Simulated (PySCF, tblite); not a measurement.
**C₅H₁₀BP: geometry, infrared bands and NMR shifts**

Aim: predict the infrared bands and NMR shifts of C₅H₁₀BP (`C#C/C(C)=C\[BH2-][PH3+]`).

Computed with tblite 0.8.0 and PySCF 2.14.0, with density-fitted response routines of our own, on a single molecule in the gas phase. Atoms count from 0, in the outputs and in this text.

### Step 1. Starting geometry

17 atoms, charge 0, multiplicity 1; geometry from: force field or distance geometry start.

Bonds of the start (Å): C0–C1 1.20, C1–C2 1.46, C2–C3 1.50, C2–C4 1.33, C4–B5 1.59, B5–P6 1.90, C0–H7 1.06, C3–H8 1.12, C3–H9 1.11, C3–H10 1.11, C4–H11 1.08, B5–H12 1.19, B5–H13 1.19, P6–H14 1.40, P6–H15 1.42, P6–H16 1.41.

### Step 2. Relaxing the molecule with GFN2-xTB

What the job is given:

```
{"job": {"kind": "relax", "xc": "GFN2-xTB", "basis": "xTB"}, "charge": 0, "multiplicity": 1}
C     -0.914000     2.362700    -0.521300
C     -1.000400     1.188500    -0.301700
C     -1.075000    -0.237000    -0.013800
C     -2.374900    -0.774000     0.509100
C     -0.053000    -1.068200    -0.227200
B      1.357700    -0.627000    -0.804100
P      2.318000     0.372600     0.498100
H     -0.851200     3.407200    -0.716600
H     -2.195100    -1.259000     1.507900
H     -3.134700     0.021900     0.646600
H     -2.784000    -1.542000    -0.185800
H     -0.181800    -2.127500    -0.033800
H      1.990500    -1.597100    -1.063600
H      1.229300     0.025300    -1.792000
H      3.683200     0.061900     0.423100
H      1.836700     0.055600     1.800400
H      2.141600     1.748400     0.264900
```

Run with:

```sh
OMP_NUM_THREADS=1 python probes_run.py task.json out
```

The driver reads the jobs from task.json and runs them one after another.

The program printed:

```text
step      E/eV     max force
  0    -528.50298    1.874
  1    -528.58504    3.569
  2    -528.75288    1.218
  3    -528.86547    0.834
  4    -528.94891    0.643
  5    -528.97072    0.600
  6    -528.98839    0.317
  7    -529.00165    0.303
  8    -529.01426    0.239
  9    -529.02173    0.184
 10    -529.02702    0.163
 11    -529.03067    0.148
 12    -529.03375    0.151
 13    -529.03620    0.133
 14    -529.03825    0.125
 15    -529.04027    0.121
 16    -529.04235    0.135
 17    -529.04449    0.134
 18    -529.04678    0.122
 19    -529.04922    0.167
 20    -529.05173    0.149
 21    -529.05405    0.117
 22    -529.05597    0.104
 23    -529.05764    0.100
 24    -529.05953    0.130
 25    -529.06224    0.155
 26    -529.06631    0.202
 27    -529.07137    0.211
 28    -529.07596    0.149
 29    -529.07959    0.166
 30    -529.08255    0.148
 31    -529.08542    0.146
 32    -529.08823    0.144
 33    -529.09033    0.118
 34    -529.09197    0.136
 35    -529.09372    0.123
 36    -529.09560    0.116
 37    -529.09709    0.097
 38    -529.09808    0.074
 39    -529.09898    0.087
 40    -529.10012    0.109
 41    -529.10165    0.134
 42    -529.10332    0.122
 43    -529.10457    0.092
 44    -529.10523    0.074
 45    -529.10587    0.066
 46    -529.10639    0.063
 47    -529.10689    0.058
 48    -529.10732    0.053
 49    -529.10768    0.041
 50    -529.10793    0.040
 51    -529.10810    0.030
 52    -529.10826    0.037
 53    -529.10839    0.033
 54    -529.10849    0.028
 55    -529.10859    0.025
 56    -529.10869    0.026
 57    -529.10879    0.028
 58    -529.10889    0.027
 59    -529.10899    0.025
 60    -529.10911    0.042
 61    -529.10924    0.045
 62    -529.10938    0.031
 63    -529.10953    0.038
 64    -529.10974    0.047
 65    -529.11011    0.079
 66    -529.11066    0.101
 67    -529.11124    0.082
 68    -529.11171    0.048
 69    -529.11209    0.052
 70    -529.11246    0.075
 71    -529.11289    0.095
 72    -529.11323    0.061
 73    -529.11344    0.025
 74    -529.11353    0.023
 75    -529.11365    0.028
 76    -529.11372    0.017
 77    -529.11376    0.017
 78    -529.11380    0.018
 79    -529.11387    0.032
 80    -529.11397    0.034
 81    -529.11407    0.022
 82    -529.11413    0.023
 83    -529.11420    0.024
 84    -529.11430    0.040
 85    -529.11443    0.044
 86    -529.11456    0.026
 87    -529.11464    0.021
 88    -529.11468    0.018
 89    -529.11472    0.023
 90    -529.11479    0.017
 91    -529.11486    0.020
 92    -529.11494    0.025
 93    -529.11505    0.033
 94    -529.11519    0.037
 95    -529.11538    0.037
 96    -529.11567    0.038
 97    -529.11611    0.049
 98    -529.11669    0.065
 99    -529.11731    0.068
100    -529.11796    0.062
101    -529.11694    0.257
102    -529.11900    0.076
103    -529.11953    0.057
104    -529.12089    0.214
105    -529.12142    0.245
106    -529.12187    0.044
107    -529.12233    0.091
108    -529.12282    0.109
109    -529.12389    0.095
110    -529.12565    0.088
111    -529.12672    0.184
112    -529.12876    0.206
113    -529.13082    0.115
114    -529.13245    0.116
115    -529.13486    0.106
116    -529.13773    0.130
117    -529.14161    0.123
118    -529.11092    0.903
119    -529.14481    0.129
120    -529.14634    0.079
121    -529.14763    0.260
122    -529.14916    0.077
123    -529.14961    0.081
124    -529.15024    0.104
125    -529.15065    0.060
126    -529.15108    0.032
127    -529.15127    0.031
128    -529.15149    0.032
129    -529.15161    0.029
130    -529.15172    0.031
131    -529.15182    0.038
132    -529.15193    0.038
133    -529.15206    0.031
134    -529.15217    0.024
135    -529.15229    0.037
136    -529.15242    0.044
137    -529.15260    0.054
138    -529.15282    0.047
139    -529.15305    0.042
140    -529.15326    0.036
141    -529.15342    0.045
142    -529.15355    0.026
143    -529.15365    0.018
144    -529.15372    0.017
145    -529.15379    0.014
146    -529.15383    0.015
147    -529.15385    0.010
148    -529.15386    0.009
```

Relaxation path: (not every step is listed)

```
step  energy from step 0 (eV)  largest force (eV/Å)
   0                   0.0000                1.8737
   1                  -0.0821                3.5693
   2                  -0.2499                1.2179
   3                  -0.3625                0.8341
   4                  -0.4459                0.6430
   5                  -0.4677                0.6001
   6                  -0.4854                0.3172
   7                  -0.4987                0.3027
   8                  -0.5113                0.2391
  21                  -0.5511                0.1167
  34                  -0.5890                0.1365
  47                  -0.6039                0.0582
  60                  -0.6061                0.0421
  73                  -0.6105                0.0252
  86                  -0.6116                0.0262
  99                  -0.6143                0.0685
 112                  -0.6258                0.2065
 125                  -0.6477                0.0597
 138                  -0.6498                0.0473
 143                  -0.6507                0.0181
 144                  -0.6507                0.0171
 145                  -0.6508                0.0136
 146                  -0.6508                0.0151
 147                  -0.6509                0.0104
 148                  -0.6509                0.0086
```

Distances of close pairs at the start and the end, largest changes first:

```
  bond  before (Å)  after (Å)  change (Å)
P6–H15       1.424      1.384      -0.040
 C1–C2       1.456      1.417      -0.039
 C3–H8       1.125      1.091      -0.034
P6–H16       1.407      1.379      -0.028
C3–H10       1.114      1.088      -0.026
 B5–P6       1.902      1.926      +0.025
 C4–B5       1.587      1.608      +0.021
 C3–H9       1.109      1.090      -0.018
```

The next job starts from the end point, and lists it.

### Step 3. Infrared spectrum with GFN2-xTB

What the job is given:

```
{"job": {"kind": "ir", "xc": "GFN2-xTB", "basis": "xTB"}, "charge": 0, "multiplicity": 1}
C     -0.807475     2.327340    -0.408036
C     -0.893619     1.137654    -0.256505
C     -1.040335    -0.255428    -0.040882
C     -2.368317    -0.658116     0.542330
C     -0.058468    -1.111418    -0.354388
B      1.353374    -0.721024    -1.017480
P      2.197232     0.236872     0.425210
H     -0.730750     3.361508    -0.569296
H     -2.540890    -0.142371     1.487783
H     -3.177165    -0.382877    -0.135282
H     -2.402430    -1.731938     0.712671
H     -0.265959    -2.159576    -0.160556
H      2.061387    -1.652391    -1.244543
H      1.286212     0.058191    -1.916483
H      3.467024     0.798419     0.363635
H      2.371282    -0.429794     1.626011
H      1.541897     1.336980     0.935900
```

The program printed:

```text
mode    cm-1     km/mol
  1      49.6      6.74
  2      99.3      3.93
  3     114.6      0.63
  4     125.5      4.44
  5     167.6      1.35
  6     209.0     13.80
  7     226.1      0.54
  8     247.6      0.57
  9     322.7      6.54
 10     372.2      7.75
 11     440.9      2.73
 12     493.4      3.25
 13     512.5      4.02
 14     590.4      0.77
 15     647.8     12.63
 16     666.0     16.71
 17     718.7      5.93
 18     793.9      2.66
 19     846.3      3.29
 20     905.8      7.56
 21     936.3     54.07
 22     976.7    219.09
 23    1028.4      1.75
 24    1033.1     11.04
 25    1058.4     63.17
 26    1103.3     33.68
 27    1113.3     23.91
 28    1160.6     16.08
 29    1182.2     41.55
 30    1321.7      1.38
 31    1399.0      1.28
 32    1477.6      3.05
 33    1487.5      6.09
 34    1639.3     19.15
 35    2239.8      3.69
 36    2310.2    241.31
 37    2364.4    151.88
 38    2413.5     92.69
 39    2434.5    130.87
 40    2442.7    146.95
 41    2990.8     32.84
 42    3006.4     33.86
 43    3013.6     64.79
 44    3034.9     49.58
 45    3387.2      0.62
```

The strongest bands and the atoms that carry them (share of the mass-weighted mode):

```
cm⁻¹  km/mol                         atoms
 977   219.1             H12 42 %, B5 19 %
1058    63.2  H16 30 %, H14 24 %, H15 19 %
2310   241.3                      H14 94 %
2364   151.9                      H15 93 %
2414    92.7                      H16 94 %
2434   130.9            H13 68 %, H12 21 %
2443   146.9            H12 72 %, H13 24 %
3014    64.8                      H11 90 %
```

### Step 4. NMR shieldings: PBE0/pcSseg-1

The job, as its differences from that of step 3:

```diff
@@ -1,2 +1,2 @@
-{"job": {"kind": "ir", "xc": "GFN2-xTB", "basis": "xTB"}, "charge": 0, "multiplicity": 1}
+{"job": {"kind": "nmr", "xc": "PBE0", "basis": "pcSseg-1"}, "charge": 0, "multiplicity": 1}
 C     -0.807475     2.327340    -0.408036
```

With the program's defaults for keys left out, this is: GIAO PBE0/pcSseg-1 NMR shielding, non-relativistic, gas phase.

The program printed:

```text
coarse grid: 14344 points
cycle   1  E = -562.0690379982  dE =  8.151e-01  |g| = 5.010e-01  |ddm| = 3.828e+00
cycle   2  E = -562.0503947454  dE =  1.864e-02  |g| = 5.566e-01  |ddm| = 1.433e+00
cycle   3  E = -562.1412181694  dE = -9.082e-02  |g| = 1.553e-01  |ddm| = 8.499e-01
cycle   4  E = -562.1473605919  dE = -6.142e-03  |g| = 4.132e-02  |ddm| = 1.720e-01
cycle   5  E = -562.1476784998  dE = -3.179e-04  |g| = 2.296e-02  |ddm| = 4.517e-02
cycle   6  E = -562.1478050572  dE = -1.266e-04  |g| = 4.694e-03  |ddm| = 2.183e-02
cycle   7  E = -562.1478106798  dE = -5.623e-06  |g| = 6.904e-04  |ddm| = 5.923e-03
final grid: 132896 points
cycle   8  E = -562.1907837160  dE = -4.162e-05  |g| = 7.403e-03  |ddm| = 5.609e-02
cycle   9  E = -562.1907801811  dE =  3.535e-06  |g| = 8.179e-03  |ddm| = 1.835e-02
cycle  10  E = -562.1907983319  dE = -1.815e-05  |g| = 2.082e-03  |ddm| = 1.050e-02
cycle  11  E = -562.1907994452  dE = -1.113e-06  |g| = 3.242e-04  |ddm| = 1.847e-03
cycle  12  E = -562.1907994676  dE = -2.243e-08  |g| = 1.155e-04  |ddm| = 4.038e-04
cycle  13  E = -562.1907994708  dE = -3.154e-09  |g| = 3.671e-05  |ddm| = 1.577e-04
cycle  14  E = -562.1907994711  dE = -3.035e-10  |g| = 1.592e-05  |ddm| = 5.104e-05
converged SCF energy = -562.1907994711

GIAO shielding tensors (ppm)
atom      isotropic    diamagn.    paramagn.     s11        s22        s33       span
  0 C       93.634     260.835    -167.201     40.648     53.722    186.532    145.883
  1 C       96.120     256.314    -160.194     -7.187     -1.301    296.850    304.037
  2 C       51.594     259.388    -207.794    -66.783     72.390    149.175    215.958
  3 C      156.929     244.524     -87.595    136.259    146.368    188.160     51.900
  4 C       30.991     254.896    -223.905    -95.040     26.628    161.384    256.424
  5 B      144.447     187.416     -42.969    137.824    139.948    155.569     17.744
  6 P      507.217     967.262    -460.045    476.959    496.565    548.126     71.167
  7 H       28.655      34.995      -6.340     24.844     25.507     35.613     10.770
  8 H       29.665      28.008       1.657     26.031     28.333     34.629      8.598
  9 H       29.453      26.831       2.623     25.718     27.705     34.937      9.219
 10 H       29.889      29.288       0.600     25.965     28.814     34.887      8.923
 11 H       24.775      32.838      -8.063     21.379     24.115     28.832      7.452
 12 H       29.987      29.152       0.836     26.453     28.892     34.617      8.164
 13 H       29.394      28.292       1.102     26.872     28.417     32.892      6.020
 14 H       28.148      28.481      -0.333     23.730     24.226     36.488     12.758
 15 H       28.529      29.908      -1.379     24.443     25.470     35.676     11.233
 16 H       27.119      31.194      -4.075     21.069     26.902     33.387     12.318
```

Wall time 48 s (1 thread of Arm Neoverse N1, shared host); peak memory 0.86 GiB.

The references, computed at this level on geometries of the same kind, shield at (ppm): 1H TMS 31.72, 13C TMS 186.9, 31P H3PO4 318.4, 11B BF3·OEt2 100.1. Their shielding less the atom's gives the shift. The references are single molecules in the gas phase, so shifts against H2O, NH3, PH3, H3PO4 or CFCl3 are not on the usual liquid scales and can be off by tens of ppm. Atoms listed in one row are averaged.

```
        atoms                           environment  σ (ppm)  δ (ppm)  δ scaled to CDCl3
           C4                             alkene CH     31.0    155.9              150.3
           C2       fully substituted alkene carbon     51.6    135.3              130.2
           C0                terminal alkyne carbon     93.6     93.3               89.1
           C1                         alkyne carbon     96.1     90.8               86.7
           C3                 allylic methyl carbon    156.9     30.0               27.4
          H11              hydrogen on an alkene CH    24.78     6.94               6.65
H14, H15, H16  hydrogen on a phosphorus bonded to B    27.93     3.78                  –
           H7  hydrogen on a terminal alkyne carbon    28.65     3.06               2.99
  H8, H9, H10  hydrogen on an allylic methyl carbon    29.67     2.05               2.04
     H12, H13    hydrogen on a boron bonded to C, P    29.69     2.03                  –
           B5             boron bonded to C, P, 2 H    144.4    -44.4                  –
           P6           phosphorus bonded to B, 3 H    507.2   -188.8                  –
```

The scaled column applies a straight-line fit of computed shieldings to shifts measured in CDCl3 (root-mean-square error 0.16 ppm for H, 1.9 ppm for C).

Charges from the same density, by scheme (e):

```
atoms  Mulliken    IAO  Hirshfeld  ESP fit
   C0     -0.39  -0.27      -0.12    -0.41
   C1      0.32  -0.02      -0.03    -0.01
   C2     -0.38  -0.02       0.00     0.22
   C3     -0.13  -0.42      -0.12    -0.62
   C4     -0.21  -0.23      -0.10    -0.27
   B5     -0.14  -0.47      -0.10    -0.01
   P6      0.09   0.59       0.31     0.32
```

Mayer bond orders: C0–C1 2.40, C1–C2 1.04, C2–C3 1.07, C2–C4 1.80, C4–B5 0.88, B5–P6 0.72.

### Step 5. Summary of results

```
                                                              quantity                               value
                             strongest single infrared mode (GFN2-xTB)               2310 cm⁻¹, 241 km/mol
                                          zero-point energy (GFN2-xTB)                       78.8 kcal/mol
                                13C shifts against TMS (PBE0/pcSseg-1)  155.9, 135.3, 93.3, 90.8, 30.0 ppm
1H shifts against TMS (PBE0/pcSseg-1, means over atoms taken as alike)    6.94, 3.78, 3.06, 2.05, 2.03 ppm
                           11B shifts against BF3·OEt2 (PBE0/pcSseg-1)                           -44.4 ppm
                              31P shifts against H3PO4 (PBE0/pcSseg-1)                          -188.8 ppm
```

What this shows: Over 148 steps the energy fell by 0.651 eV; of the close pairs, P6–H15 changed most, 1.424 to 1.384 Å. No mode is imaginary among the 45: a minimum at this level. The strongest single mode, at 2310 cm⁻¹, moves mainly H14. Unscaled tight-binding wavenumbers are off by several per cent, some by more. Its intensities can rank the bands wrongly. The most deshielded hydrogen is H11 (hydrogen on an alkene CH), at 6.94 ppm: attached to an sp2 carbon and in the plane of the double bond. At PBE0/pcSseg-1: The widest tensor belongs to C1: span 304 ppm, with a paramagnetic part of -160 ppm.
